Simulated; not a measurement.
# Silver, simple cubic: r²SCAN0 at the r²SCAN geometry

Aim: see what exact exchange does to the levels, and what it costs. Spin polarisation is left out. The geometry was relaxed under r²SCAN beforehand and is kept. Exact exchange is dear, so the k-mesh is coarse, and r²SCAN is run on the same mesh for comparison.

Method: DFT, plane waves (500 eV) with PBE-made PAW files, scalar-relativistic; functionals as named at each step.

**1. The structure to begin with**

The structure is cubic, space group Pm-3m (No. 221). The conventional cell has a = 2.715 Å, b = 2.715 Å, c = 2.715 Å, α = 90.00°, β = 90.00°, γ = 90.00°. Ag (site symmetry m-3m) has 6 Ag at 2.72 Å as nearest neighbours.

Coordinates:

```cif
data_structure
_symmetry_space_group_name_H-M 'Pm-3m'
_symmetry_Int_Tables_number 221
_cell_length_a 2.7155
_cell_length_b 2.7155
_cell_length_c 2.7155
_cell_angle_alpha 90.000
_cell_angle_beta 90.000
_cell_angle_gamma 90.000
_cell_volume 20.02
loop_
_atom_site_label
_atom_site_type_symbol
_atom_site_symmetry_multiplicity
_atom_site_Wyckoff_symbol
_atom_site_fract_x
_atom_site_fract_y
_atom_site_fract_z
_atom_site_occupancy
Ag1 Ag 1 a 0.00000 0.00000 0.00000 1
```

**2. r²SCAN on the coarse mesh**

The run with r²SCAN.

File input.yaml:

```yaml
crystal:
  lattice:
    - [2.715469129, 0.0, 0.0]
    - [0.0, 2.715469129, 0.0]
    - [0.0, 0.0, 2.715469129]
  atoms:
    - { symbol: Ag, position: [0.0, 0.0, 0.0] }
hamiltonian:
  xc: r2scan
  pseudopotentials:
    kind: paw
    paw:
      Ag: "pseudopotentials/Ag.paw"
basis:
  ecutwfc: 500
  fft_grid_basis: typed
kpoints:
  mp_grid: { grid: [6, 6, 6], shift: [0, 0, 0] }
magnetization:
  spin_polarized: false
scf:
  occupations: { method: fermi_dirac, width: 0.1 }
```

Run with:

```sh
> dft run input.yaml --threads 4 --pin off --max-ram 8192MiB --backend cpu --events-out ev --progress --plain --runs-dir out
```

What it wrote:

```text
Warning: RAYON_NUM_THREADS=4 ignored (pool sized by the plan → 4); use --threads N
Engine: dft, aarch64-unknown-linux-gnu
Pseudopotentials: kind: paw
Pseudopotential: Ag, paw, valence charge 19, recommended cutoff 500 eV (meta_gga), <dir>
Functional definition: r2SCAN
  parameter k0 = 0.174
  parameter k1 = 0.065
  parameter a1 = 4.9479
  exchange = r2scan_x(k0 = k0, k1 = k1, a1 = a1)
  correlation = r2scan_c
Crystal: 1 atoms, lattice volume = 20.023 Å³
Basis set: ecut = 500 eV, 485 PW (Γ), exchange–correlation on 80×80×80 points (64 copies of the dense FFT grid, shifted against one another)
Bands: 14, of which v1, the nominal top of the filled ones, is band 10 counted from 1 (9 counted from 0)
Symmetry: 48 space group operations
Space group: Pm-3m (ITA 221), of the structure as read, at distance tolerance 2.7e-5 Å
k-points: 20 of 216
Non-local potential: Ag, projectors of the file, l = 0: 3, l = 1: 2, l = 2: 2, l = 3: 1
PAW form: soft (Blöchl's): semilocal exchange-correlation on the pseudo side does not see the compensation charge
PAW frozen core: Ag, regenerated for the run's functional (the file was generated under x = pbe(κ = 0.804, μ = 0.2195149727645171), c = pbe(β = 0.06672455060314922))
PAW one-centre angular grid: Ag, 590 points (default); XC on 160 Gauss nodes
Initial density: superposition of atomic densities (neutral atoms: chi_scale 0, normalization atom), corrected by the library's trained network
Initial wavefunctions: pseudopotential atomic-orbital guess
Functional: x = r2scan, c = r2scan; τ floored in thin density (d = 2e-4 eV/Å³)
SCF iter   1: F=—  HF=-7603.620825 eV  |F-HF|=—  |Δ(HF+E_count)|=         —  Δρ=9.16e-3  dr2=1.52e-2  dr2_τ=9.68e-4  ethr=1.77e-3  ⟨swp⟩=5.0  Hψ=1411  notcnv=0
preconditioner: auto → none  [metal: Δε(μ)=0.597 eV  Ē_g=16.086 eV  σ=0.100 eV  W_gap=0.50  n_scr=6 (ndim 8)  ℏωp=27.5 eV  f_vac=0.002  D(μ)=0.56/eV (n_scr^D=0)  sad-step TF]
SCF iter   2: F=—  HF=-7603.619098 eV  |F-HF|=—  |Δ(HF+E_count)|=   1.73e-3  Δρ=4.72e-3  dr2=3.22e-3  dr2_τ=3.93e-4  ethr=7.98e-5  ⟨swp⟩=1.0  Hψ=440  notcnv=0
SCF iter   3: F=—  HF=-7603.618780 eV  |F-HF|=—  |Δ(HF+E_count)|=   3.18e-4  Δρ=1.03e-3  dr2=2.39e-4  dr2_τ=1.02e-5  ethr=1.70e-5  ⟨swp⟩=1.1  Hψ=280  notcnv=0
SCF iter   4: F=—  HF=-7603.618758 eV  |F-HF|=—  |Δ(HF+E_count)|=   2.24e-5  Δρ=2.69e-4  dr2=1.09e-5  dr2_τ=8.05e-7  ethr=1.26e-6  ⟨swp⟩=2.0  Hψ=376  notcnv=0
SCF iter   5: F=—  HF=-7603.618751 eV  |F-HF|=—  |Δ(HF+E_count)|=   6.41e-6  Δρ=5.82e-5  dr2=4.80e-7  dr2_τ=1.95e-8  ethr=5.73e-8  ⟨swp⟩=2.5  Hψ=468  notcnv=0
SCF iter   6: F=-7603.618751 eV  HF=-7603.618751 eV  |F-HF|=4.58e-9  |Δ(HF+E_count)|=   1.68e-8  Δρ=7.83e-6  dr2=8.93e-9  dr2_τ=2.97e-10  ethr=5.26e-10  ⟨swp⟩=2.8  Hψ=591  notcnv=0
SCF 1 converged in 6 iterations: F = -7603.618751 eV  dr2 = 8.93e-9
SCF converged after 6 iterations
Free energy (F): -7603.618751 eV
Harris-Foulkes:  -7603.618751 eV  (|F-HF|=4.58e-9)
Internal energy: -7603.602841 eV  (E = F + TS)
E sigma→0 (E₀):  -7603.610796 eV
Entropy (-TS):   -0.015911 eV (-15.911 meV/atom)
Fermi energy:    14.050964 eV
--- Per-component energies (eV) ---
  E_band       = -313.481975
  E_kinetic    = 528.340573
  E_local      = -2540.842350  (includes V_loc(G=0)·N_el)
  E_nonlocal   = 81.427415
  E_hartree    = 1144.587938
  E_xc         = -178.062518
  E_vxc        = -262.439546  (∫ρ·V_xc dr)
  E_paw        = -3922.799520  (= ΣΔE_a)
  E_vpaw       = -428.128737  (= ΣTr[D̂ρ^β])
  E_aug_tail   = 0.000057  (compensation charges beyond the density's cutoff)
  E_vtau       = 18.978925  (kinetic-family band-sum trace: ∫τ·v_τ [+ j·A + Jᵃ·Aᵃ] dr)
  E_ewald      = -2715.745124
  E_core_change = -0.509311  (= ΣΔE_core)
  E_smearing   = -0.015911  (= −TS)
  E_closure    = 0.000000  (closes the sum)
  Σ components = -7603.618751   (vs F -7603.618751, Δ=0.00e0)
```

Run time: 0.44 s. Hardware: 4 threads of Arm Neoverse V1, shared host; peak memory 0.27 GiB.

**3. r²SCAN0, coarse mesh**

The run with r²SCAN0.

input.yaml, as its differences from that of step 2:

```diff
@@ -8,3 +8,3 @@
 hamiltonian:
-  xc: r2scan
+  xc: r2scan0
   pseudopotentials:
```

Run with:

```sh
> dft run input.yaml --threads 4 --pin off --max-ram 8192MiB --backend cpu --events-out ev --progress --plain --runs-dir out
```

What it wrote:

```text
Warning: RAYON_NUM_THREADS=4 ignored (pool sized by the plan → 4); use --threads N
[... 3 set-up lines as earlier in the session ...]
Functional definition: r2SCAN0
  parameter a = 0.25
[... 3 set-up lines as earlier in the session ...]
  exchange = (1 - a)*r2scan_x(k0 = k0, k1 = k1, a1 = a1) + a*exact_x
[... 1 set-up line as earlier in the session ...]
Crystal: 1 atoms, lattice volume = 20.023 Å³
Basis set: ecut = 500 eV, 485 PW (Γ), exchange–correlation on 80×80×80 points (64 copies of the dense FFT grid, shifted against one another)
Bands: 14, of which v1, the nominal top of the filled ones, is band 10 counted from 1 (9 counted from 0)
[... 2 set-up lines as earlier in the session ...]
k-points: 20 of 216
[... 2 set-up lines as earlier in the session ...]
PAW frozen core: Ag, regenerated for the run's functional, and the local potential with it (the file was generated under x = pbe(κ = 0.804, μ = 0.2195149727645171), c = pbe(β = 0.06672455060314922))
[... 3 set-up lines as earlier in the session ...]
Functional: x = r2scan, c = r2scan; τ floored in thin density (d = 2e-4 eV/Å³), warm-up for x = 0.75 r2scan + 0.25 exact, c = r2scan; τ floored in thin density (d = 2e-4 eV/Å³)
SCF iter   1: F=—  HF=-7603.620550 eV  |F-HF|=—  |Δ(HF+E_count)|=         —  Δρ=8.67e-3  dr2=1.26e-2  dr2_τ=9.84e-4  ethr=1.77e-3  ⟨swp⟩=8.8  Hψ=1239  notcnv=0
preconditioner: auto → none  [metal: Δε(μ)=0.600 eV  Ē_g=16.078 eV  σ=0.100 eV  W_gap=0.50  n_scr=6 (ndim 8)  ℏωp=27.5 eV  f_vac=0.002  D(μ)=0.56/eV (n_scr^D=0)  sad-step TF]
SCF iter   2: F=—  HF=-7603.619548 eV  |F-HF|=—  |Δ(HF+E_count)|=   1.00e-3  Δρ=4.79e-3  dr2=3.10e-3  dr2_τ=3.70e-4  ethr=6.64e-5  ⟨swp⟩=2.4  Hψ=502  notcnv=0  defer=2
SCF iter   3: F=—  HF=-7603.619244 eV  |F-HF|=—  |Δ(HF+E_count)|=   3.03e-4  Δρ=1.22e-3  dr2=3.40e-4  dr2_τ=1.99e-5  ethr=1.63e-5  ⟨swp⟩=2.1  Hψ=499  notcnv=0
iter 4 solved again at ethr=8.83e-8 eV; its pass at ethr=1.79e-6 eV (dr2=1.68e-5 eV) is discarded
SCF iter   4: F=—  HF=-7603.619191 eV  |F-HF|=—  |Δ(HF+E_count)|=   5.36e-5  Δρ=3.34e-4  dr2=1.67e-5  dr2_τ=1.47e-6  ethr=8.83e-8  ⟨swp⟩=2.0  Hψ=1063  notcnv=0
SCF iter   5: F=—  HF=-7603.619193 eV  |F-HF|=—  |Δ(HF+E_count)|=   2.59e-6  Δρ=9.94e-5  dr2=1.37e-6  dr2_τ=5.17e-8  ethr=8.79e-8  ⟨swp⟩=2.2  Hψ=478  notcnv=0
SCF iter   6: F=—  HF=-7603.619193 eV  |F-HF|=—  |Δ(HF+E_count)|=   7.06e-8  Δρ=1.51e-5  dr2=2.82e-8  dr2_τ=4.36e-10  ethr=7.19e-9  ⟨swp⟩=3.0  Hψ=530  notcnv=0
SCF iter   7: F=-7603.619193 eV  HF=-7603.619193 eV  |F-HF|=3.74e-10  |Δ(HF+E_count)|=   3.91e-9  Δρ=2.26e-6  dr2=5.84e-10  dr2_τ=9.43e-12  ethr=1.48e-10  ⟨swp⟩=3.0  Hψ=576  notcnv=0
SCF 1 converged in 7 iterations: F = -7603.619193 eV  dr2 = 5.84e-10
Initial density: handed on by an earlier stage of this run
Initial wavefunctions: those handed on with the density
Functional: x = 0.75 r2scan + 0.25 exact, c = r2scan; τ floored in thin density (d = 2e-4 eV/Å³)
Frozen-core exchange: fock
iter 1 solved again at ethr=8.51e-5 eV; its pass at ethr=1.00e-1 eV (dr2=1.62e-2 eV) is discarded
SCF iter   1: F=—  HF=-7603.001241 eV  |F-HF|=—  |Δ(HF+E_count)|=         —  Δρ=9.16e-3  dr2=1.86e-2  dr2_τ=7.23e-4  ethr=8.51e-5  ⟨swp⟩=3.1  Hψ=1118  notcnv=0
preconditioner: auto → none  [insulator: Δε(μ)=0.872 eV  Ē_g=18.675 eV  σ=0.100 eV  W_gap=0.50  n_scr=6 (ndim 8)  ℏωp=27.5 eV  f_vac=0.002  D(μ)=0.56/eV (n_scr^D=0)]
SCF iter   2: F=—  HF=-7602.996555 eV  |F-HF|=—  |Δ(HF+E_count)|=   4.69e-3  Δρ=3.52e-3  dr2=1.66e-3  dr2_τ=4.34e-4  ethr=8.51e-5  ⟨swp⟩=3.0  Hψ=640  notcnv=0
SCF iter   3: F=—  HF=-7602.996248 eV  |F-HF|=—  |Δ(HF+E_count)|=   3.07e-4  Δρ=1.19e-3  dr2=8.79e-4  dr2_τ=2.64e-5  ethr=5.50e-6  ⟨swp⟩=3.0  Hψ=581  notcnv=0
SCF iter   4: F=—  HF=-7602.996227 eV  |F-HF|=—  |Δ(HF+E_count)|=   2.18e-5  Δρ=1.45e-4  dr2=7.32e-4  dr2_τ=6.22e-7  ethr=7.07e-7  ⟨swp⟩=2.6  Hψ=484  notcnv=0
SCF iter   5: F=—  HF=-7603.000488 eV  |F-HF|=—  |Δ(HF+E_count)|=   4.26e-3  Δρ=1.28e-3  dr2=3.53e-4  dr2_τ=6.97e-6  ethr=7.28e-9  ⟨swp⟩=4.2  Hψ=962  notcnv=0
SCF iter   6: F=—  HF=-7603.000400 eV  |F-HF|=—  |Δ(HF+E_count)|=   8.88e-5  Δρ=1.39e-4  dr2=2.15e-5  dr2_τ=1.19e-7  ethr=7.28e-9  ⟨swp⟩=4.0  Hψ=861  notcnv=0
SCF iter   7: F=—  HF=-7603.000399 eV  |F-HF|=—  |Δ(HF+E_count)|=   8.99e-7  Δρ=4.67e-6  dr2=1.71e-5  dr2_τ=2.38e-10  ethr=7.28e-9  ⟨swp⟩=3.0  Hψ=585  notcnv=0
SCF iter   8: F=—  HF=-7603.000495 eV  |F-HF|=—  |Δ(HF+E_count)|=   9.59e-5  Δρ=2.30e-4  dr2=9.68e-6  dr2_τ=1.89e-7  ethr=2.16e-11  ⟨swp⟩=5.0  Hψ=1127  notcnv=0
SCF iter   9: F=-7603.000492 eV  HF=-7603.000492 eV  |F-HF|=7.99e-9  |Δ(HF+E_count)|=   2.50e-6  Δρ=8.19e-6  dr2=3.96e-8  dr2_τ=1.06e-9  ethr=2.16e-11  ⟨swp⟩=5.0  Hψ=1000  notcnv=0
SCF 2 converged in 9 iterations: F = -7603.000492 eV  dr2 = 3.96e-8
hybrid outer 1: dexx = +5.043e-3 eV, tail = 6.62e-6 eV
Frozen-core exchange: fock
SCF iter   1: F=—  HF=-7603.000464 eV  |F-HF|=—  |Δ(HF+E_count)|=         —  Δρ=1.36e-4  dr2=7.19e-6  dr2_τ=3.25e-7  ethr=1.74e-7  ⟨swp⟩=3.5  Hψ=758  notcnv=0
preconditioner: auto → none  [insulator: Δε(μ)=0.930 eV  Ē_g=18.561 eV  σ=0.100 eV  W_gap=0.50  n_scr=6 (ndim 8)  ℏωp=27.5 eV  f_vac=0.000  D(μ)=0.56/eV (n_scr^D=0)]
iter 2 solved again at ethr=4.22e-11 eV; its pass at ethr=1.67e-8 eV (dr2=8.01e-9 eV) is discarded
SCF iter   2: F=—  HF=-7603.000463 eV  |F-HF|=—  |Δ(HF+E_count)|=   9.69e-7  Δρ=1.50e-5  dr2=4.26e-6  dr2_τ=8.98e-9  ethr=4.22e-11  ⟨swp⟩=3.4  Hψ=1142  notcnv=0  defer=1
SCF iter   3: F=—  HF=-7603.000558 eV  |F-HF|=—  |Δ(HF+E_count)|=   9.51e-5  Δρ=8.34e-5  dr2=1.27e-6  dr2_τ=4.47e-8  ethr=4.06e-11  ⟨swp⟩=4.4  Hψ=877  notcnv=0
SCF iter   4: F=-7603.000558 eV  HF=-7603.000558 eV  |F-HF|=2.84e-10  |Δ(HF+E_count)|=   3.85e-7  Δρ=2.59e-6  dr2=3.53e-8  dr2_τ=1.73e-10  ethr=4.06e-11  ⟨swp⟩=4.0  Hψ=852  notcnv=0
SCF 3 converged in 4 iterations: F = -7603.000558 eV  dr2 = 3.53e-8
hybrid outer 2: dexx = +1.142e-7 eV, tail = 7.63e-8 eV, Δε = 8.81e-4 eV (about 9.96e-5 eV left of the loop's levels)
hybrid SCF converged: 2 outer / 13 inner (+7 warm-up), last move |dexx| = 1.14e-7 eV, tail = 7.63e-8 eV
Stability not checked: this state was not tested for a lower state beside it, because the functional holds exact exchange (a hybrid, or Hartree-Fock), whose exchange loop this test does not read (fock_operator; see scf.lower_state_search)
Free energy (F): -7603.000558 eV
Frozen-core exchange: fock
Harris-Foulkes:  -7603.000558 eV  (|F-HF|=2.84e-10)
Internal energy: -7602.985079 eV  (E = F + TS)
E sigma→0 (E₀):  -7602.992818 eV
Entropy (-TS):   -0.015479 eV (-15.479 meV/atom)
Fermi energy:    14.017750 eV
--- Per-component energies (eV) ---
  E_band       = -363.069226
  E_kinetic    = 529.866508
  E_local      = -2545.775710  (includes V_loc(G=0)·N_el)
  E_nonlocal   = 81.922934
  E_hartree    = 1148.870210
  E_xc         = -137.805114
  E_vxc        = -199.606946  (∫ρ·V_xc dr)
  E_exx        = -87.767173  (= α·E_x^exact, valence–valence)
  E_paw        = -3875.639571  (= ΣΔE_a)
  E_vpaw       = -364.712316  (= ΣTr[D̂ρ^β])
  E_aug_tail   = 0.000057  (compensation charges beyond the density's cutoff)
  E_vtau       = 13.030512  (kinetic-family band-sum trace: ∫τ·v_τ [+ j·A + Jᵃ·Aᵃ] dr)
  E_ewald      = -2715.745124
  E_core_change = -0.912096  (= ΣΔE_core)
  E_smearing   = -0.015479  (= −TS)
  E_closure    = -0.000000  (closes the sum)
  Σ components = -7603.000558   (vs F -7603.000558, Δ=-9.09e-13)
--- Band table (eV; the first three rows and the last of 20) ---
  k-point 0: bands = ["-85.2270", "-46.6742", "-46.6742", "-46.6742", "5.8575", "5.8575", "5.9577", "9.1116", "9.1116", "9.1116", "29.6898", "29.6898"]
  k-point 1: bands = ["-85.2231", "-46.7264", "-46.6707", "-46.6707", "5.9386", "6.1026", "6.9187", "8.8239", "8.8239", "9.1356", "25.5300", "30.6732"]
  k-point 2: bands = ["-85.2150", "-46.8288", "-46.6639", "-46.6639", "6.1041", "6.5634", "8.2943", "8.2943", "9.1840", "9.7739", "20.1711", "33.0450"]
  k-point 19: bands = ["-85.1793", "-46.8451", "-46.8451", "-46.8451", "6.4183", "6.4183", "6.4183", "10.2183", "10.2183", "24.0619", "24.0619", "24.0619"]
  guard bands above this table: 2 of the run's 14 bands. The solve was not asked for them (output.publish_guard_bands: true or output.eigenvalues: true publishes all)
```

Wall time 4 s (4 threads of Arm Neoverse V1, shared host); peak memory 0.87 GiB.

**4. The functionals compared**

| functional | gap on the mesh | Fermi energy (eV) | SCF cycles | exchange loops | CPU time |
| --- | --- | --- | --- | --- | --- |
| r²SCAN | none (levels filled in part) | 14.051 | 6 | - | 1 s |
| r²SCAN0 | none (levels filled in part) | 14.018 | 20 | 2 | 12 s |

**5. What came out**

```
                             quantity                         value
                          r²SCAN: gap  none (levels filled in part)
                         r²SCAN0: gap  none (levels filled in part)
  r²SCAN0: SCF cycles, exchange loops                         20, 2
r²SCAN0: CPU time over that of r²SCAN                            11
             r²SCAN0: relative to fcc                 +376 meV/atom
```

In words: Neither r²SCAN nor r²SCAN0 shows a clean gap on this mesh. r²SCAN0 cost 11 times the CPU time of r²SCAN. r²SCAN0 needed 2 outer loops of the exchange operator. To compare with dense-mesh energies, the change of r²SCAN from this mesh and smearing to its dense run (+3.0 meV/atom, from a run not shown) is added. Under r²SCAN0 it lies 376 meV/atom above fcc (computed apart in the same way); on such meshes a few tens of meV are uncertain for metals. The total energies in the logs cannot be compared from one functional to another.
